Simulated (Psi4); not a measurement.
# triplet SnNH4F, run twice

Aim: the energy of triplet SnNH4F at UCCSD(T)/def2-SVP (core potential).

The results are computed with Psi4 1.11.

2 further runs of the same task are left out: 2 that didn't finish.

### 1 The system as given

SnNH4F has 7 atoms, charge 0, and is taken as a triplet. SMILES of the parent species: `[NH2][SnH2][F]`. The shape is that of a PBE0-D4/def2-TZVP optimisation. This is one conformer, not always the lowest. That shape belongs to the parent species and isn't relaxed for this state.

Bond lengths: N1–Sn2 1.995 Å, Sn2–F3 1.926 Å, N1–H4 1.008 Å, N1–H5 1.008 Å, Sn2–H6 1.699 Å, Sn2–H7 1.699 Å. Angles: N1–Sn2–F3 105.2°, N1–Sn2–H6 111.6°, N1–Sn2–H7 111.8°, F3–Sn2–H6 103.8°, F3–Sn2–H7 103.8°, Sn2–N1–H4 117.7°, Sn2–N1–H5 117.8°, H6–Sn2–H7 119.0°, H4–N1–H5 110.3°.

### 2 Try one

fh4nsn.xyz reads:

```xyz
7
FH4NSn
N     -0.824600     0.088300    -0.943000
Sn     0.497700    -0.065100     0.542900
F      0.233900    -1.827500     1.272400
H     -1.584200     0.741400    -0.829600
H     -0.469500     0.125500    -1.885700
H      0.113100     0.971100     1.833800
H      2.094900    -0.101800    -0.036600
```

run.py reads:

```python
import numpy as np
from ase.calculators.psi4 import Psi4
from ase.io import read

a = read('fh4nsn.xyz')
calc = Psi4(atoms=a, method='ccsd(t)', basis='def2-SVP', memory='2200MB', num_threads=1, charge=0, multiplicity=3, label='calc', reference='uhf')
calc.psi4.set_options({'puream': True, 'e_convergence': 1e-09, 'd_convergence': 1e-06, 'scf_type': 'pk', 'num_frozen_docc': 6, 'maxiter': 150, 'damping_percentage': 30, 'guess': 'sap'})
a.calc = calc

print(f'energy: {a.get_potential_energy():.6f} eV')
```

On the command line:

```sh
$ python run.py
```

calc.dat:

```text
=> Loading Basis Set <=

    Name: DEF2-SVP
    Role: ORBITAL
    Keyword: BASIS

    !!!  WARNING: ECP capability is in beta. Please check occupations closely.  !!!

         ---------------------------------------------------------
                                   SCF
                              UHF Reference
                        1 Threads,   2098 MiB Core
         ---------------------------------------------------------

  ==> Geometry <==

    Molecular point group: c1
    Full point group: C1

    Geometry (in Angstrom), charge = 0, multiplicity = 3:

[... 98 lines left out ...]
    Weights Tolerance      =       1.00E-15
[... 11 lines left out ...]
                        Total Energy        Delta E     RMS |[F,P]|
[... 1 line left out ...]
   @UHF iter   1:  -179.24181682791212   -1.79242e+02   2.80666e-01 ADIIS
   @UHF iter   2:  -365.62774032091386   -1.86386e+02   4.53396e-02 ADIIS/DIIS/DAMP=30%
   @UHF iter   3:  -362.45828457632962    3.16946e+00   1.78192e-02 ADIIS/DIIS/DAMP=30%
   @UHF iter   4:  -368.87142282265694   -6.41314e+00   1.48564e-02 ADIIS/DIIS/DAMP=30%
   @UHF iter   5:  -368.55647370436088    3.14949e-01   5.43423e-03 ADIIS/DIIS/DAMP=30%
   @UHF iter   6:  -368.77807806179038   -2.21604e-01   2.10906e-03 ADIIS/DIIS/DAMP=30%
   @UHF iter   7:  -369.03655634643400   -2.58478e-01   1.45887e-03 ADIIS/DIIS/DAMP=30%
   @UHF iter   8:  -369.14044971772717   -1.03893e-01   9.69470e-04 ADIIS/DIIS/DAMP=30%
   @UHF iter   9:  -369.12841183539717    1.20379e-02   6.37775e-04 ADIIS/DIIS/DAMP=30%
   @UHF iter  10:  -369.17745638542885   -4.90446e-02   4.13786e-04 ADIIS/DIIS/DAMP=30%
[... 130 lines of further cycles ...]
   @UHF iter 141:  -369.16378129153395   -4.03787e-04   2.47573e-05 DIIS/DAMP=30%
   @UHF iter 142:  -369.16120277692545    2.57851e-03   4.61708e-05 DIIS/DAMP=30%
   @UHF iter 143:  -369.16354248292032   -2.33971e-03   2.31727e-05 DIIS/DAMP=30%
   @UHF iter 144:  -369.16287862266819    6.63860e-04   3.09750e-05 DIIS/DAMP=30%
   @UHF iter 145:  -369.16331030974214   -4.31687e-04   2.26381e-05 DIIS/DAMP=30%
   @UHF iter 146:  -369.16485927495921   -1.54897e-03   2.77226e-05 DIIS/DAMP=30%
   @UHF iter 147:  -369.16540837617322   -5.49101e-04   1.68221e-05 DIIS/DAMP=30%
   @UHF iter 148:  -369.16560287327172   -1.94497e-04   1.96281e-05 DIIS/DAMP=30%
   @UHF iter 149:  -369.16304117001050    2.56170e-03   7.25871e-05 DIIS/DAMP=30%
   @UHF iter 150:  -369.16279240733047    2.48763e-04   7.04323e-05 DIIS/DAMP=30%

PsiException: Could not converge SCF iterations in 150 iterations.

  Failed to converge.
```

The script printed:

```text
psi4.driver.p4util.exceptions.SCFConvergenceError: Could not converge SCF iterations in 150 iterations.
```

Run time: 6 s. Hardware: 1 thread of Intel Xeon Platinum 8488C (Sapphire Rapids), shared host; peak memory 0.27 GiB.

### 3 Reading the log

No converged result was reached.

The telling line is `psi4.driver.p4util.exceptions.SCFConvergenceError: Could not converge SCF iterations in 150 iterations.`. 

### 4 Try two

fh4nsn.xyz is that of step 2.

run.py reads:

```python
import numpy as np
from ase.calculators.psi4 import Psi4
from ase.io import read

a = read('fh4nsn.xyz')
calc = Psi4(atoms=a, method='ccsd(t)', basis='def2-SVP', memory='2200MB', num_threads=1, charge=0, multiplicity=3, label='calc', reference='uhf')
calc.psi4.set_options({'puream': True, 'e_convergence': 1e-09, 'd_convergence': 1e-06, 'scf_type': 'pk', 'num_frozen_docc': 6, 'maxiter': 150, 'guess': 'sap', 'orbital_optimizer_package': 'ooo'})
a.calc = calc

print(f'energy: {a.get_potential_energy():.6f} eV')
```

On the command line:

```sh
$ python run.py
```

calc.dat:

```text
[...]
    !!!  WARNING: ECP capability is in beta. Please check occupations closely.  !!!
[...]
  Running in c1 symmetry.
[...]
  Nuclear repulsion =  145.283382765587589
[...]
  Multiplicity = 3
[...]
  Nalpha       = 22
  Nbeta        = 20
[...]
    Number of basis functions: 74
[...]
   @UHF iter   1:  -179.24181682791141   -1.79242e+02   2.80666e-01 ODA
[...]
   @UHF iter  23:  -369.25634723357382   -5.95946e-10   7.56068e-08 Converged
[...]
   @S^2 Observed:                2.010929251E+00
[...]
    Orbital Energies [Eh]
    ---------------------
    Alpha Occupied:
       1A    -26.207196     2A    -15.706927     3A     -5.887574
       4A     -4.081088     5A     -4.076950     6A     -4.073673
       7A     -1.478530     8A     -1.373477     9A     -1.345806
      10A     -1.344472    11A     -1.339102    12A     -1.329950
      13A     -1.276931    14A     -0.787415    15A     -0.749109
      16A     -0.669693    17A     -0.622774    18A     -0.583229
      19A     -0.577817    20A     -0.526949    21A     -0.457197
      22A     -0.141616
    Alpha Virtual:
      23A      0.096036    24A      0.156474    25A      0.160912
[...]
  @UHF Final Energy:  -369.25634723357160
   => Energetics <=
    Nuclear Repulsion Energy =            145.2833827655875893
    One-Electron Energy =                -880.9640553482734049
    Two-Electron Energy =                 366.4243253491142127
    Total Energy =                       -369.2563472335716028
  UHF NO Occupations:
  HONO-2 :   20  A 1.9966791
  HONO-1 :   21  A 1.0000000
[...]
 Multipole Moments:
 ------------------------------------------------------------------------------------
     Multipole            Electronic (a.u.)      Nuclear  (a.u.)        Total (a.u.)
 ------------------------------------------------------------------------------------
 L = 1.  Multiply by 2.5417464519 to convert [e a0] to [Debye]
 Dipole X            :         11.7642511          -12.6133992           -0.8491482
 Dipole Y            :         10.1911307           -9.3422708            0.8488599
 Dipole Z            :          6.6153174           -7.9986764           -1.3833590
 Magnitude           :                                                    1.8317472
[...]
      * MP2 total energy                      = -369.704966113280022
[...]
      * CCSD total energy                     = -369.740196594382041
[...]
      * CCSD(T) total energy                     = -369.750512455631849
```

The script printed:

```text
energy: -10061.423927 eV
```

It took 94 s on 1 thread of Intel Xeon Platinum 8488C (Sapphire Rapids), shared host; peak memory 0.44 GiB.

### 5 What came out

Level: UCCSD(T)/def2-SVP (core potential).

```
                                                  quantity          value
                                              total energy  -369.75051 Eh
HOMO energy (Hartree–Fock orbitals) (highest over α and β)       -3.85 eV
 LUMO energy (Hartree–Fock orbitals) (lowest over α and β)       -0.22 eV
               correlation energy (6 core orbitals frozen)     -494.2 mEh
                                            (T) correction     -10.32 mEh
                         ⟨S²⟩ of the reference determinant          2.011
                                             T1 diagnostic          0.032
```

The triples make up 2.1 % of the correlation energy.
